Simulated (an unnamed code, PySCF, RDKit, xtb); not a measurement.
**Isomers of C7H6FN, a sample narrowed down**

Which of a sample of isomers of C7H6FN is the most stable in the gas at 298.15 K, and what are its properties? The sample is small against all isomers, and the most stable one of this formula need not be in it.

Plan: many cheap relaxations first (GFN2-xTB), then density-functional screening, relaxation at B3LYP-D3(BJ)/def2-SVP, vibrations (at GFN2-xTB) and a final energy. The numbers are computed, not measured.

## (1) Drawing up candidates

Isomers were taken from a list of plausible structures; this is a sample, not all of them. That gives 14 candidates.

```tsv
label	SMILES	spin
c021	N=Cc1ccccc1F	singlet
c074	C#CCn1ccc(F)c1	singlet
c088	C#C[C@@H]1CN=C1/C=C\F	singlet
c149	C=C(C)[C@H](F)C#CC#N	singlet
c195	C=C1/C(=C\F)C[C@@H]1C#N	singlet
c296	N#C[C@@H]1[C@@H]2C=CC[C@]12F	singlet
c359	C/C(C#N)=C1\C=C(F)C1	singlet
c514	N#CC1=CCC/C1=C/F	singlet
c747	FC1=Cc2cccn2C1	singlet
c796	C=CC[C@H](F)C#CC#N	singlet
c821	C=C1C[C@](F)(C#N)C1=C	singlet
c840	N#CC1=CCC=C[C@@H]1F	singlet
c850	N#CC1=CC[C@H](F)C=C1	singlet
c973	C=Cc1cncc(F)c1	singlet
```

Candidates are built by distance geometry, with a force field where one applies, in up to four conformers (letters a to d).

Q: Predict the outcome of this search (final energies at CCSD(T)/def2-SVP + MP2/def2-TZVPP - MP2/def2-SVP).

| quantity | value |
| --- | --- |
| lowest structure found | N=Cc1ccccc1F, singlet |
| next finalist | C=Cc1cncc(F)c1, singlet, 8.6 kcal/mol higher in G |
| share at equilibrium, among the finalists | 100.0 % |
| dipole moment (PBE0/def2-SVPD) | 1.15 D |
| HOMO energy (PBE0/def2-SVPD) | -7.35 eV |
| LUMO energy (PBE0/def2-SVPD) | -1.71 eV |
| HOMO–LUMO gap (PBE0/def2-SVPD) | 5.64 eV |
| lowest excitation (TD-PBE0/def2-SVPD) | 4.53 eV (f = 0.001) |
| strongest of the states computed, same level | 6.62 eV (f = 0.412) |
| lowest triplet excitation, same level, Tamm-Dancoff | 3.38 eV |
| vertical ionisation energy | 9.13 eV |
| vertical electron affinity | 0.01 eV |
| vertical triplet less singlet | +3.49 eV |

`N=Cc1ccccc1F` comes out lowest. The margin of 8.6 kcal/mol over the next finalist is beyond the usual error of the last level; it says nothing of structures that weren't ranked. r2SCAN-D4/def2-SVP, B3LYP-D3(BJ)/def2-SVP, HF/def2-SVP and MP2/def2-SVP already put its bonding pattern lowest among the structures in one piece; GFN2-xTB and HF/STO-3G favour the singlet FC1=Cc2cccn2C1. Lowest found is not proven lowest: the search is finite, and each finalist counts with one conformer. Only 14 drawn patterns were tried, so whole families of isomers are missing, and the result ranks this sample alone. The lowest isomer need not be the one that is made and kept in a bottle, which depends on barriers.

One program was a development build of the unnamed code.
